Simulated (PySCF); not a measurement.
# RhN6H18 (+3): ligand-field states

Aim: compute the ligand-field states of RhN6H18 (+3).

Computed with PySCF 2.14.0 and routines of our own; the level stands in each step. Atoms count from 0.

### Step 1. The system as given

25 atoms, charge 3, states of the metal's open shell are computed; geometry from: model geometry, bond lengths from ionic radii.

### Step 2. Ligand-field states: state-averaged CASSCF

The job: settings as JSON, then the geometry in Å.

```
{"job": {"kind": "lf", "basis": {"metal": "x2c-TZVPall", "ligand": "x2c-SVPall"}, "nevpt": true}, "charge": 3, "metal": "Rh", "open_shell": "d6"}
Rh     0.000000     0.000000     0.000000
N      0.000000     0.000000     2.095000
H      0.942357     0.000000     2.485337
H     -0.471179     0.816105     2.485337
H     -0.471179    -0.816105     2.485337
N      0.000000     0.000000    -2.095000
H     -0.942357     0.000000    -2.485337
H      0.471179     0.816105    -2.485337
H      0.471179    -0.816105    -2.485337
N      2.095000     0.000000     0.000000
H      2.485337     0.942357     0.000000
H      2.485337    -0.471179     0.816105
H      2.485337    -0.471179    -0.816105
N     -2.095000     0.000000     0.000000
H     -2.485337    -0.942357     0.000000
H     -2.485337     0.471179     0.816105
H     -2.485337     0.471179    -0.816105
N      0.000000     2.095000     0.000000
H      0.000000     2.485337     0.942357
H      0.816105     2.485337    -0.471179
H     -0.816105     2.485337    -0.471179
N     -0.000000    -2.095000     0.000000
H     -0.000000    -2.485337    -0.942357
H      0.816105    -2.485337     0.471179
H     -0.816105    -2.485337     0.471179
```

Method: state-averaged CASSCF of the metal d shell, SC-NEVPT2 on the averaged canonical orbitals, state-interaction spin-orbit coupling.

Run with:

```bash
> OMP_NUM_THREADS=1 python lf_run.py task.json out
```

The driver reads the jobs from task.json and runs them one after another.

The program printed:

```text
basis functions 237, electrons 102, active (6e, 5o)
stage 1: DIIS on the effective Fock matrix, level shift 0.30
cycle   1  E = -5115.3653534216  dE = -5.115e+03  max|g| = 1.844e+00
cycle   2  E = -5116.8530487232  dE = -1.488e+00  max|g| = 7.008e-01
cycle   3  E = -5116.0312054346  dE =  8.218e-01  max|g| = 5.821e-01
cycle   4  E = -5117.0376789022  dE = -1.006e+00  max|g| = 1.910e-01
cycle   5  E = -5117.1495527608  dE = -1.119e-01  max|g| = 2.937e-02
cycle   6  E = -5117.1529313133  dE = -3.379e-03  max|g| = 9.244e-03
cycle   7  E = -5117.1533754846  dE = -4.442e-04  max|g| = 6.082e-03
cycle   8  E = -5117.1535081532  dE = -1.327e-04  max|g| = 3.600e-03
cycle   9  E = -5117.1535501770  dE = -4.202e-05  max|g| = 1.868e-03
cycle  10  E = -5117.1535649846  dE = -1.481e-05  max|g| = 8.407e-04
cycle  11  E = -5117.1535673917  dE = -2.407e-06  max|g| = 5.394e-04
cycle  12  E = -5117.1535681674  dE = -7.757e-07  max|g| = 3.247e-04
cycle  13  E = -5117.1535683349  dE = -1.675e-07  max|g| = 1.832e-04
cycle  14  E = -5117.1535683831  dE = -4.826e-08  max|g| = 1.278e-04
cycle  15  E = -5117.1535684021  dE = -1.892e-08  max|g| = 7.773e-05
cycle  16  E = -5117.1535684085  dE = -6.460e-09  max|g| = 4.974e-05
cycle  17  E = -5117.1535684110  dE = -2.473e-09  max|g| = 2.902e-05
cycle  18  E = -5117.1535684120  dE = -9.695e-10  max|g| = 1.755e-05
cycle  19  E = -5117.1535684123  dE = -3.283e-10  max|g| = 1.087e-05
cycle  20  E = -5117.1535684124  dE = -1.137e-10  max|g| = 7.322e-06
converged average energy = -5117.1535684124

 mult deg   label        CASSCF/cm-1   NEVPT2/cm-1
   1   1   1Ag                 0.0           0.0
   3   1   3Ag             21620.9       32396.0
   3   2   3Eg             21726.1       32516.3
   3   1   3Ag             26831.8       36830.2
   3   2   3Eg             26935.3       36938.3
   1   1   1Ag             27451.1       37667.0
   1   2   1Eg             27552.8       37782.4
   1   1   1Ag             37389.9       45928.9
   1   2   1Eg             37469.0       46007.2
   5   1   5Ag             36207.0       57125.6
   5   2   5Eg             36458.7       57402.9
   3   2   3Eg             51177.8       69397.2
   3   1   3Ag             51259.7       69475.8
   3   1   3Ag             51665.8       70144.0
   3   2   3Eg             51821.9       70310.2
   3   2   3Eg             57031.0       73892.8
   3   1   3Ag             57061.1       73911.7
   3   2   3Eg             56058.1       74537.5
   3   1   3Ag             56285.5       74752.9
   3   2   3Eg             56243.5       74834.3
   1   1   1Ag             58634.9       76157.3
   1   2   1Eg             58810.2       76365.0
   1   2   1Eg             60138.3       77755.2
   1   1   1Ag             61441.3       79029.9
   1   1   1Ag             66244.7       82050.2
   1   2   1Eg             66309.5       82244.8
   1   1   1Ag             66346.9       82837.7
   1   2   1Eg             66482.1       82892.9
   1   1   1Ag             66951.2       83118.3
   3   1   3Ag             70037.6       83815.1
   3   2   3Eg             70199.6       84005.3
   3   1   3Ag             70612.5       88595.6
   1   2   1Eg             76060.4       90550.8
   1   2   1Eg             79636.9       93644.1
   1   1   1Ag             79779.1       93816.8
   5   2   5Eg             68409.2       94965.1
   1   2   1Eg             87607.1      104036.8
   3   2   3Eg             83661.5      107754.8
   1   1   1Ag             93307.8      110777.2
   3   1   3Ag             87363.8      111634.0
   3   2   3Eg             87485.6      111768.6
   3   2   3Eg             88263.9      112538.9
   3   1   3Ag             88405.2      112695.8
   3   1   3Ag             89104.9      113247.2
   3   2   3Eg             91827.6      114903.5
   3   1   3Ag             95715.2      116464.7
   1   2   1Eg             95367.1      117634.2
   1   1   1Ag             95489.3      117768.0
   1   1   1Ag             95245.4      118006.7
   1   1   1Ag             97845.7      120052.5
   1   2   1Eg             97993.4      120220.8
   1   2   1Eg            105815.2      121230.1
   1   1   1Ag            107462.4      122919.6
   3   1   3Ag            105620.9      126060.6
   3   2   3Eg            105791.9      126255.3
   3   2   3Eg            106470.5      126980.9
   3   1   3Ag            106561.1      127101.3
   1   2   1Eg            112860.1      131907.2
   1   1   1Ag            112971.5      132032.0
   1   1   1Ag            113299.0      134250.4

spin-orbit levels / cm-1
      0.00  x1  1Ag 0.99
  31927.67  x2  3Eg 0.51 3Ag 0.44
  32013.66  x1  3Ag 0.70 3Eg 0.28
  32061.09  x2  3Eg 0.87 3Ag 0.11
  32787.62  x2  3Eg 0.54 3Ag 0.40 3Eg 0.03
  32864.86  x1  3Eg 0.94
  33445.28  x1  3Eg 0.70 3Ag 0.29
  36110.20  x1  3Ag 0.50 3Eg 0.23 1Ag 0.22
  36198.37  x2  3Eg 0.58 1Eg 0.21 3Ag 0.16
  36791.53  x2  3Eg 0.61 3Ag 0.34 3Eg 0.03
  37519.75  x2  3Eg 0.55 3Ag 0.44
  37550.74  x1  3Eg 0.98
  37921.99  x1  3Eg 0.65 3Ag 0.35
  38345.31  x1  1Ag 0.76 3Ag 0.13 3Eg 0.11
  38445.86  x2  1Eg 0.77 3Eg 0.19 3Ag 0.03
  46062.24  x1  1Ag 0.99
  46140.36  x2  1Eg 0.99
  56497.62  x1  5Eg 0.51 5Ag 0.48
  56523.06  x2  5Eg 0.59 5Ag 0.40
  57121.75  x2  5Ag 0.78 5Eg 0.22
  57280.98  x2  5Eg 0.83 5Ag 0.17
  57323.71  x1  5Eg 0.99
  58093.48  x1  5Ag 0.51 5Eg 0.48
  58110.68  x2  5Eg 0.57 5Ag 0.42
  58160.49  x2  5Eg 0.77 5Ag 0.22
  58239.64  x1  5Eg 0.99
  58240.39  x1  5Eg 0.99
  69009.29  x2  3Eg 0.54 3Ag 0.23 3Eg 0.13
  69344.91  x1  3Eg 0.46 3Ag 0.41 3Eg 0.12
  69349.25  x2  3Eg 0.74 3Ag 0.09 3Eg 0.09
```

It took 41 s on 1 thread of Arm Neoverse V2, shared host; peak memory 0.65 GiB.

Warnings kept with the result: strongly covalent, metal-shell active space is small for this complex.

From this job:

```csv
quantity,value
spin-orbit constant ζ,1209 cm⁻¹
```

Powder susceptibility:

```csv
T (K),χT (cm³ K/mol),μ(eff)
2,0.000,0.03
5,0.000,0.04
10,0.001,0.06
20,0.001,0.09
30,0.002,0.11
50,0.003,0.14
75,0.004,0.17
100,0.005,0.20
150,0.008,0.25
200,0.010,0.29
250,0.013,0.32
300,0.015,0.35
```

Orbitals, density, ELF and potential are computed afterwards from the orbital file.

### Step 3. Ligand-field states: state-averaged CASSCF (axial bond length × 0.9)

The job: settings as JSON, then the geometry in Å.

```
{"job": {"kind": "lf", "basis": {"metal": "x2c-TZVPall", "ligand": "x2c-SVPall"}, "nevpt": true, "reuse": true}, "charge": 3, "metal": "Rh", "open_shell": "d6"}
Rh     0.000000     0.000000     0.000000
N      0.000000     0.000000     1.885500
H      0.942357     0.000000     2.275837
H     -0.471179     0.816105     2.275837
H     -0.471179    -0.816105     2.275837
N      0.000000     0.000000    -1.885500
H     -0.942357     0.000000    -2.275837
H      0.471179     0.816105    -2.275837
H      0.471179    -0.816105    -2.275837
N      2.095000     0.000000     0.000000
H      2.485337     0.942357     0.000000
H      2.485337    -0.471179     0.816105
H      2.485337    -0.471179    -0.816105
N     -2.095000     0.000000     0.000000
H     -2.485337    -0.942357     0.000000
H     -2.485337     0.471179     0.816105
H     -2.485337     0.471179    -0.816105
N      0.000000     2.095000     0.000000
H      0.000000     2.485337     0.942357
H      0.816105     2.485337    -0.471179
H     -0.816105     2.485337    -0.471179
N     -0.000000    -2.095000     0.000000
H     -0.000000    -2.485337    -0.942357
H      0.816105    -2.485337     0.471179
H     -0.816105    -2.485337     0.471179
```

With the program's defaults for keys left out, this is: state-averaged CASSCF of the metal d shell, SC-NEVPT2 on the averaged canonical orbitals, state-interaction spin-orbit coupling.

The program printed:

```text
basis functions 237, electrons 102, active (6e, 5o)
start from the orbitals of the previous structure
stage 1: DIIS on the effective Fock matrix, level shift 0.30
cycle   1  E = -5109.7060121218  dE = -5.110e+03  max|g| = 1.099e+01
cycle   2  E = -5116.2599421438  dE = -6.554e+00  max|g| = 5.657e-01
cycle   3  E = -5116.9511747646  dE = -6.912e-01  max|g| = 2.852e-01
cycle   4  E = -5116.5797623528  dE =  3.714e-01  max|g| = 1.182e-01
cycle   5  E = -5116.6056907872  dE = -2.593e-02  max|g| = 9.014e-02
cycle   6  E = -5116.6241992457  dE = -1.851e-02  max|g| = 1.541e-01
cycle   7  E = -5116.7099970634  dE = -8.580e-02  max|g| = 1.419e-01
cycle   8  E = -5116.9098303733  dE = -1.998e-01  max|g| = 2.704e-01
cycle   9  E = -5116.9892806471  dE = -7.945e-02  max|g| = 1.159e-01
cycle  10  E = -5117.0205364362  dE = -3.126e-02  max|g| = 7.132e-02
cycle  11  E = -5117.0247310140  dE = -4.195e-03  max|g| = 6.539e-02
cycle  12  E = -5117.0321046322  dE = -7.374e-03  max|g| = 6.166e-02
cycle  13  E = -5117.0407948925  dE = -8.690e-03  max|g| = 1.235e-02
cycle  14  E = -5117.0410389101  dE = -2.440e-04  max|g| = 2.287e-03
cycle  15  E = -5117.0410436599  dE = -4.750e-06  max|g| = 3.083e-03
cycle  16  E = -5117.0410576606  dE = -1.400e-05  max|g| = 1.331e-03
cycle  17  E = -5117.0410617567  dE = -4.096e-06  max|g| = 1.132e-03
cycle  18  E = -5117.0410631740  dE = -1.417e-06  max|g| = 7.569e-04
cycle  19  E = -5117.0410636328  dE = -4.589e-07  max|g| = 4.372e-04
cycle  20  E = -5117.0410637503  dE = -1.174e-07  max|g| = 2.926e-04
cycle  21  E = -5117.0410638037  dE = -5.342e-08  max|g| = 1.785e-04
cycle  22  E = -5117.0410638243  dE = -2.057e-08  max|g| = 1.105e-04
cycle  23  E = -5117.0410638316  dE = -7.346e-09  max|g| = 7.031e-05
cycle  24  E = -5117.0410638345  dE = -2.904e-09  max|g| = 4.429e-05
cycle  25  E = -5117.0410638357  dE = -1.188e-09  max|g| = 2.878e-05
cycle  26  E = -5117.0410638362  dE = -5.102e-10  max|g| = 1.912e-05
cycle  27  E = -5117.0410638364  dE = -2.192e-10  max|g| = 1.263e-05
cycle  28  E = -5117.0410638365  dE = -1.000e-10  max|g| = 8.471e-06
converged average energy = -5117.0410638365

 mult deg   label        CASSCF/cm-1   NEVPT2/cm-1
   1   1   1Ag                 0.0           0.0
   3   1   3Ag             21558.7       32281.6
   3   1   3Ag             24413.6       34160.2
   3   1   3Ag             24498.0       34245.1
   1   1   1Ag             27409.0       37588.1
   1   1   1Ag             32552.7       41515.6
   1   1   1Ag             32606.3       41573.3
   3   1   3Ag             36346.5       45985.7
   3   1   3Ag             36418.1       46057.9
   3   1   3Ag             40056.4       49589.2
   1   1   1Ag             43822.8       52190.6
   1   1   1Ag             43884.7       52258.8
   1   1   1Ag             50750.7       58744.3
   5   1   5Ag             48480.1       68558.3
   5   1   5Ag             48996.2       69367.2
   5   1   5Ag             49123.4       69452.9
   3   1   3Ag             54034.9       71309.0
   3   1   3Ag             54117.8       71394.5
   1   1   1Ag             60495.4       78082.4
   3   1   3Ag             63538.4       79059.9
   3   1   3Ag             63130.0       80788.4
   1   1   1Ag             65080.3       81415.7
   1   1   1Ag             65125.1       81478.6
   3   1   3Ag             64703.1       82565.8
   3   1   3Ag             64792.8       82658.5
   3   1   3Ag             66701.1       84482.0
   3   1   3Ag             66773.7       84548.1
   3   1   3Ag             68017.0       85056.6
   3   1   3Ag             69568.5       85397.9
   3   1   3Ag             67810.6       85562.5
   1   1   1Ag             70996.9       86681.2
   3   1   3Ag             68679.4       86709.5
   3   1   3Ag             70261.1       86766.8
   3   1   3Ag             70327.6       86845.0
   1   1   1Ag             72149.6       86865.0
   1   1   1Ag             72728.1       88989.2
   1   1   1Ag             72806.0       89078.7
   1   1   1Ag             75773.0       90073.8
   1   1   1Ag             74172.8       90209.1
   1   1   1Ag             78704.8       93984.3
   1   1   1Ag             79284.0       94691.7
   3   1   3Ag             80593.8       95467.9
   1   1   1Ag             80466.0       95648.8
   1   1   1Ag             80534.8       95731.8
   3   1   3Ag             83020.2       99856.6
   1   1   1Ag             87568.2      101438.9
   1   1   1Ag             87930.3      102843.7
   3   1   3Ag             91741.4      104661.2
   3   1   3Ag             91832.7      104761.8
   1   1   1Ag             92018.9      105879.6
   5   1   5Ag             80504.7      106366.8
   1   1   1Ag            101193.2      114894.8
   1   1   1Ag            101253.1      114956.9
   1   1   1Ag            100441.6      115316.7
   1   1   1Ag            103103.3      115985.2
   3   1   3Ag             95262.2      118616.2
   5   1   5Ag             93210.3      118620.1
   3   1   3Ag             99731.7      123369.2
   3   1   3Ag            100497.6      124111.1
   3   1   3Ag            100564.2      124171.0

spin-orbit levels / cm-1
      0.00  x1  1Ag 0.99
  31850.51  x1  3Ag 0.76 3Ag 0.12 3Ag 0.11
  32099.43  x1  3Ag 0.89 3Ag 0.10
  32106.96  x1  3Ag 0.90 3Ag 0.10
  33382.62  x1  3Ag 0.50 3Ag 0.45 1Ag 0.05
  34186.53  x1  3Ag 0.42 3Ag 0.34 3Ag 0.23
  34477.50  x1  3Ag 0.89 3Ag 0.10
  34554.65  x1  3Ag 0.90 3Ag 0.10
  34952.03  x1  3Ag 0.54 3Ag 0.45
  34962.10  x1  3Ag 0.52 3Ag 0.47
  37920.05  x1  1Ag 0.94
  41610.14  x1  1Ag 0.98
  41666.60  x1  1Ag 0.98
  45271.66  x1  3Ag 0.50 3Ag 0.45 3Ag 0.05
  45460.02  x1  3Ag 0.52 3Ag 0.47
  45870.82  x1  3Ag 0.94 3Ag 0.03
  45937.97  x1  3Ag 0.94 3Ag 0.03
  46736.98  x1  3Ag 0.52 3Ag 0.47
  46741.23  x1  3Ag 0.52 3Ag 0.47
  49773.01  x1  3Ag 0.93 3Ag 0.04
  49776.86  x1  3Ag 0.93 3Ag 0.04
  49907.95  x1  3Ag 0.95
  52425.47  x1  1Ag 0.96
  52491.72  x1  1Ag 0.96
  58858.16  x1  1Ag 0.99
  68151.35  x1  5Ag 0.66 5Ag 0.18 5Ag 0.16
  68201.99  x1  5Ag 0.63 5Ag 0.24 5Ag 0.12
  68209.95  x1  5Ag 0.64 5Ag 0.22 5Ag 0.14
  68593.59  x1  5Ag 0.90 5Ag 0.05 5Ag 0.05
  68593.89  x1  5Ag 0.90 5Ag 0.05 5Ag 0.05
```

It took 39 s on 1 thread of Arm Neoverse V2, shared host; peak memory 0.65 GiB.

Warnings kept with the result: strongly covalent, metal-shell active space is small for this complex.

From this job:

```csv
quantity,value
spin-orbit constant ζ,1196 cm⁻¹
```

Powder susceptibility:

```csv
T (K),χT (cm³ K/mol),μ(eff)
2,0.000,0.03
20,0.001,0.08
100,0.004,0.18
300,0.012,0.32
```

### Step 4. Ligand-field states: state-averaged CASSCF (axial bond length × 0.95)

The job, as its differences from that of step 3:

```diff
@@ -2,10 +2,10 @@
 Rh     0.000000     0.000000     0.000000
-N      0.000000     0.000000     1.885500
-H      0.942357     0.000000     2.275837
-H     -0.471179     0.816105     2.275837
-H     -0.471179    -0.816105     2.275837
-N      0.000000     0.000000    -1.885500
-H     -0.942357     0.000000    -2.275837
-H      0.471179     0.816105    -2.275837
-H      0.471179    -0.816105    -2.275837
+N      0.000000     0.000000     1.990300
+H      0.942357     0.000000     2.380637
+H     -0.471179     0.816105     2.380637
+H     -0.471179    -0.816105     2.380637
+N      0.000000     0.000000    -1.990300
+H     -0.942357     0.000000    -2.380637
+H      0.471179     0.816105    -2.380637
+H      0.471179    -0.816105    -2.380637
 N      2.095000     0.000000     0.000000
```

Method: state-averaged CASSCF of the metal d shell, SC-NEVPT2 on the averaged canonical orbitals, state-interaction spin-orbit coupling.

The program printed:

```text
basis functions 237, electrons 102, active (6e, 5o)
start from the orbitals of the previous structure
stage 1: DIIS on the effective Fock matrix, level shift 0.30
cycle   1  E = -5113.8339910007  dE = -5.114e+03  max|g| = 7.277e+00
cycle   2  E = -5116.9928971579  dE = -3.159e+00  max|g| = 3.319e-01
cycle   3  E = -5117.0960837763  dE = -1.032e-01  max|g| = 1.005e-01
cycle   4  E = -5117.1055938225  dE = -9.510e-03  max|g| = 5.218e-02
cycle   5  E = -5117.1089785417  dE = -3.385e-03  max|g| = 1.482e-02
cycle   6  E = -5117.1094371414  dE = -4.586e-04  max|g| = 7.481e-03
cycle   7  E = -5117.1094985460  dE = -6.140e-05  max|g| = 3.270e-03
cycle   8  E = -5117.1095138500  dE = -1.530e-05  max|g| = 1.047e-03
cycle   9  E = -5117.1095157238  dE = -1.874e-06  max|g| = 5.524e-04
cycle  10  E = -5117.1095160702  dE = -3.464e-07  max|g| = 3.122e-04
cycle  11  E = -5117.1095161618  dE = -9.164e-08  max|g| = 1.722e-04
cycle  12  E = -5117.1095161863  dE = -2.444e-08  max|g| = 9.089e-05
cycle  13  E = -5117.1095161911  dE = -4.781e-09  max|g| = 4.754e-05
cycle  14  E = -5117.1095161925  dE = -1.375e-09  max|g| = 2.352e-05
cycle  15  E = -5117.1095161928  dE = -3.001e-10  max|g| = 1.162e-05
cycle  16  E = -5117.1095161928  dE = -8.549e-11  max|g| = 5.630e-06
converged average energy = -5117.1095161928

 mult deg   label        CASSCF/cm-1   NEVPT2/cm-1
   1   1   1Ag                 0.0           0.0
   3   1   3Ag             21620.1       32302.9
   3   1   3Ag             24189.5       34399.1
   3   1   3Ag             24265.7       34492.7
   1   1   1Ag             27463.2       37590.9
   3   1   3Ag             30151.6       40035.8
   3   1   3Ag             30221.2       40124.5
   1   1   1Ag             30963.4       40708.9
   1   1   1Ag             30976.8       40737.0
   3   1   3Ag             33056.5       42865.1
   1   1   1Ag             39458.5       47750.7
   1   1   1Ag             39483.5       47795.3
   1   1   1Ag             43693.9       52004.8
   5   1   5Ag             41993.2       62572.0
   5   1   5Ag             42299.9       62962.2
   5   1   5Ag             42367.9       63034.9
   3   1   3Ag             53385.6       71033.2
   3   1   3Ag             53457.9       71124.4
   3   1   3Ag             57110.9       75235.7
   3   1   3Ag             57859.0       76047.0
   3   1   3Ag             57978.3       76175.6
   3   1   3Ag             59076.2       77010.5
   1   1   1Ag             60527.0       78022.8
   3   1   3Ag             60879.9       78851.0
   3   1   3Ag             60968.3       78937.8
   3   1   3Ag             62942.9       79385.0
   3   1   3Ag             61676.7       79920.5
   3   1   3Ag             63194.9       80094.4
   3   1   3Ag             62856.9       80206.5
   1   1   1Ag             62953.1       80221.8
   3   1   3Ag             63264.4       80225.2
   1   1   1Ag             62990.8       80244.0
   3   1   3Ag             62030.5       80390.6
   1   1   1Ag             65110.4       81942.8
   1   1   1Ag             68615.1       84416.7
   1   1   1Ag             68624.1       84450.5
   1   1   1Ag             67819.1       84810.6
   1   1   1Ag             68377.6       85176.2
   3   1   3Ag             72029.2       85805.2
   1   1   1Ag             72357.4       87966.1
   1   1   1Ag             72242.1       88206.3
   1   1   1Ag             73374.2       88660.3
   1   1   1Ag             73207.8       88978.2
   1   1   1Ag             73294.6       89083.8
   3   1   3Ag             79616.4       93047.7
   3   1   3Ag             79728.8       93179.4
   3   1   3Ag             76518.3       93913.3
   1   1   1Ag             80373.7       94580.8
   1   1   1Ag             82517.5       96059.5
   1   1   1Ag             82979.0       97530.7
   5   1   5Ag             74057.7      100294.8
   1   1   1Ag             89150.6      102870.8
   1   1   1Ag             89247.3      102986.6
   5   1   5Ag             80046.6      106147.9
   1   1   1Ag             94354.3      108600.0
   1   1   1Ag             93179.6      108731.2
   3   1   3Ag             89165.2      112896.2
   3   1   3Ag             93317.8      117332.0
   3   1   3Ag             93866.4      117764.6
   3   1   3Ag             93842.8      117814.4

spin-orbit levels / cm-1
      0.00  x1  1Ag 0.99
  31958.01  x1  3Ag 0.82 3Ag 0.09 3Ag 0.08
  32149.52  x1  3Ag 0.91 3Ag 0.08
  32157.10  x1  3Ag 0.91 3Ag 0.07
  33814.42  x1  3Ag 0.50 3Ag 0.42 1Ag 0.06
  34529.90  x1  3Ag 0.52 3Ag 0.30 3Ag 0.17
  34674.37  x1  3Ag 0.91 3Ag 0.08
  34758.25  x1  3Ag 0.92 3Ag 0.08
  34868.30  x1  3Ag 0.59 3Ag 0.38
  34869.93  x1  3Ag 0.53 3Ag 0.44
  37851.41  x1  1Ag 0.91 3Ag 0.03 3Ag 0.03
  39500.59  x1  3Ag 0.67 1Ag 0.25 3Ag 0.07
  39562.97  x1  3Ag 0.65 1Ag 0.26 3Ag 0.07
  39628.41  x1  3Ag 0.48 3Ag 0.42 3Ag 0.07
  39859.49  x1  3Ag 0.55 3Ag 0.43
  40631.33  x1  3Ag 0.55 3Ag 0.44
  40702.93  x1  3Ag 0.51 3Ag 0.45
  41177.34  x1  1Ag 0.69 3Ag 0.29
  41223.19  x1  1Ag 0.68 3Ag 0.31
  43222.58  x1  3Ag 0.92 1Ag 0.05 3Ag 0.03
  43230.14  x1  3Ag 0.91 1Ag 0.05 3Ag 0.03
  43247.61  x1  3Ag 0.92 3Ag 0.04 3Ag 0.03
  47907.29  x1  1Ag 0.99
  47952.14  x1  1Ag 0.99
  52127.48  x1  1Ag 0.99
  62006.03  x1  5Ag 0.53 5Ag 0.25 5Ag 0.22
  62038.47  x1  5Ag 0.47 5Ag 0.33 5Ag 0.20
  62046.67  x1  5Ag 0.47 5Ag 0.31 5Ag 0.22
  62574.58  x1  5Ag 0.82 5Ag 0.10 5Ag 0.08
  62575.59  x1  5Ag 0.82 5Ag 0.09 5Ag 0.08
```

Run time: 28 s. Hardware: 1 thread of Arm Neoverse V2, shared host; peak memory 0.65 GiB.

Warnings kept with the result: strongly covalent, metal-shell active space is small for this complex.

Key values:

```csv
quantity,value
spin-orbit constant ζ,1205 cm⁻¹
```

Powder susceptibility:

```csv
T (K),χT (cm³ K/mol),μ(eff)
2,0.000,0.03
20,0.001,0.09
100,0.005,0.19
300,0.014,0.33
```

[end of part 1 of 2]
